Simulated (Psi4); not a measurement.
# GeNH3 (SMILES [NH2][GeH]) at MP2/def2-SVP (density fitting, density fitting for correlation, sweep point 7)

Aim: the vertical electron affinity of GeNH3 at MP2/def2-SVP (density fitting, density fitting for correlation, sweep point 7), from 2 runs. 

The calculation is run with Psi4 1.11.

4 further runs of the same task are left out: 4 set aside as unsound or not needed.

## Step 1: The system as given

GeNH3 has 5 atoms, charge 0, and is taken as a singlet. SMILES: `[NH2][GeH]`. The shape is that of a PBE0-D4/def2-TZVP optimisation. This is one conformer, not always the lowest.

Bond lengths: N1–Ge2 1.816 Å, N1–H3 1.008 Å, N1–H4 1.007 Å, Ge2–H5 1.602 Å. Angles: N1–Ge2–H5 92.6°, Ge2–N1–H3 121.9°, Ge2–N1–H4 125.6°, H3–N1–H4 112.5°.

## Step 2: A single-point energy at MP2/def2-SVP (density fitting, density fitting for correlation, sweep point 7)

Contents of job.in:

```
memory 1600 MB

molecule mol {
  0 1
  N     -0.15892597    -1.13799307     0.18405932
  Ge     1.86856119     1.61269227     0.49095085
  H      0.34128454    -2.83836864     0.87928957
  H     -1.86138023    -1.17181917    -0.66612846
  H     -0.09505322     3.39621579    -0.96621697
  units bohr
  symmetry c1
}

set globals {
  basis           def2-SVP
  reference       rhf
  puream          true
  scf_type        df
  num_frozen_docc 10
  d_convergence   1e-10
  e_convergence   1e-10
}

E, wfn = energy("mp2", return_wfn=True)
```

Launch:

```
$ psi4 job.in job.out -n 1
```

job.out:

```text
[...]
  Running in c1 symmetry.
[...]
  Nuclear repulsion =   98.834761047303033
[...]
  Multiplicity = 1
[...]
  Nalpha       = 21
  Nbeta        = 21
[...]
    Number of basis functions: 61
[...]
   @DF-RHF iter   1: -2130.15560563409872   -3.50412e+00   3.39956e-02 DIIS/ADIIS
[...]
   @DF-RHF iter  15: -2131.24434338266656   -9.09495e-13   4.30692e-11 DIIS
[...]
    Orbital Energies [Eh]
    ---------------------
    Doubly Occupied:
       1A   -405.186047     2A    -52.113146     3A    -46.214440
       4A    -46.212789     5A    -46.212156     6A    -15.551662
       7A     -7.170374     8A     -5.149752     9A     -5.145034
      10A     -5.141389    11A     -1.624650    12A     -1.621927
      13A     -1.617360    14A     -1.616933    15A     -1.610812
      16A     -1.110810    17A     -0.681093    18A     -0.658548
      19A     -0.481211    20A     -0.413836    21A     -0.327302
[...]
  @DF-RHF Final Energy: -2131.24434338266656
   => Energetics <=
    Nuclear Repulsion Energy =             98.8347610473030329
    One-Electron Energy =               -3168.4356650654044643
    Two-Electron Energy =                 938.3565606354347892
    Total Energy =                      -2131.2443433826665569
[...]
 Multipole Moments:
 ------------------------------------------------------------------------------------
     Multipole            Electronic (a.u.)      Nuclear  (a.u.)        Total (a.u.)
 ------------------------------------------------------------------------------------
 L = 1.  Multiply by 2.5417464519 to convert [e a0] to [Debye]
 Dipole X            :          4.5953521           -4.9414476           -0.3460955
 Dipole Y            :          3.9038362           -4.3815885           -0.4777523
 Dipole Z            :          1.3035345           -1.3536059           -0.0500714
 Magnitude           :                                                    0.5920612
[...]
```

Run time: 1.8 s. Hardware: 1 thread of Intel Xeon Platinum 8488C (Sapphire Rapids), shared host; peak memory 0.21 GiB.

## Step 3: The doublet anion

Contents of calc.in:

```
memory 1600 MB

molecule system {
  -1 2
  N     -0.15892597    -1.13799307     0.18405932
  Ge     1.86856119     1.61269227     0.49095085
  H      0.34128454    -2.83836864     0.87928957
  H     -1.86138023    -1.17181917    -0.66612846
  H     -0.09505322     3.39621579    -0.96621697
  units bohr
  symmetry c1
}

set basis def2-SVP
set reference uhf
set puream true
set scf_type df
set num_frozen_docc 10
set d_convergence 1e-10
set e_convergence 1e-10
set maxiter 150

e, wfn = energy("mp2", return_wfn=True)
print_variables()
```

Launch:

```
$ psi4 -i calc.in -o calc.out -n 1
```

calc.out:

```text
[...]
  Running in c1 symmetry.
[...]
  Nuclear repulsion =   98.834761047303033
[...]
  Multiplicity = 2
[...]
  Nalpha       = 22
  Nbeta        = 21
[...]
    Number of basis functions: 61
[...]
   @DF-UHF iter   1: -2129.90280000354323   -3.25131e+00   3.50779e-02 ADIIS/DIIS
[...]
   @DF-UHF iter  21: -2131.20822831736996   -1.81899e-12   7.35186e-11 DIIS
[...]
   @S^2 Observed:                7.656809955E-01
[...]
    Orbital Energies [Eh]
    ---------------------
    Alpha Occupied:
       1A   -404.909081     2A    -51.835484     3A    -45.937785
       4A    -45.935972     5A    -45.935280     6A    -15.309254
       7A     -6.893134     8A     -4.872962     9A     -4.869849
      10A     -4.866265    11A     -1.346461    12A     -1.342835
      13A     -1.342379    14A     -1.338583    15A     -1.337628
      16A     -0.886424    17A     -0.450421    18A     -0.433416
      19A     -0.248478    20A     -0.219986    21A     -0.096936
      22A      0.013481
    Alpha Virtual:
      23A      0.337369    24A      0.407106    25A      0.432435
[...]
  @DF-UHF Final Energy: -2131.20822831736996
   => Energetics <=
    Nuclear Repulsion Energy =             98.8347610473030329
    One-Electron Energy =               -3179.4430704019378027
    Two-Electron Energy =                 949.4000810372650676
    Total Energy =                      -2131.2082283173699579
  UHF NO Occupations:
  HONO-2 :   20  A 1.9993867
  HONO-1 :   21  A 1.9931086
[...]
 Multipole Moments:
 ------------------------------------------------------------------------------------
     Multipole            Electronic (a.u.)      Nuclear  (a.u.)        Total (a.u.)
 ------------------------------------------------------------------------------------
 L = 1.  Multiply by 2.5417464519 to convert [e a0] to [Debye]
 Dipole X            :          4.5243996           -4.9414476           -0.4170479
 Dipole Y            :          3.6370208           -4.3815885           -0.7445676
 Dipole Z            :          1.3371892           -1.3536059           -0.0164167
 Magnitude           :                                                    0.8535686
[...]
```

Run time: 1.9 s. Hardware: 1 thread of Intel Xeon Platinum 8488C (Sapphire Rapids), shared host; peak memory 0.21 GiB.

## Step 4: Results

At MP2/def2-SVP (density fitting, density fitting for correlation, sweep point 7), 10 core orbitals frozen:

| quantity | value |
| --- | --- |
| singlet GeNH3: total energy | -2131.63535 Eh |
| singlet GeNH3: HOMO energy (Hartree–Fock orbitals) | -8.91 eV |
| singlet GeNH3: LUMO energy (Hartree–Fock orbitals) | 1.57 eV |
| singlet GeNH3: HOMO–LUMO gap (Hartree–Fock orbitals) | 10.47 eV |
| singlet GeNH3: correlation energy (10 core orbitals frozen) | -391.0 mEh |
| doublet anion: total energy | -2131.60070 Eh |
| doublet anion: HOMO energy (Hartree–Fock orbitals) (highest over α and β) | 0.37 eV |
| doublet anion: LUMO energy (Hartree–Fock orbitals) (lowest over α and β) | 9.09 eV |
| doublet anion: correlation energy (10 core orbitals frozen) | -392.5 mEh |
| doublet anion: ⟨S²⟩ of the reference determinant | 0.766 |
| vertical electron affinity (to the doublet anion) | -0.943 eV |

**Reading.** The anion lies 0.94 eV (91.0 kJ/mol) above the neutral: the electron isn't bound at this level, and such a value depends on the basis. Without diffuse functions anions come out too high. The HOMO (doublet anion) lies at positive energy, 0.37 eV: the electron is unbound at this level or held by a compact basis; values depend on the basis.
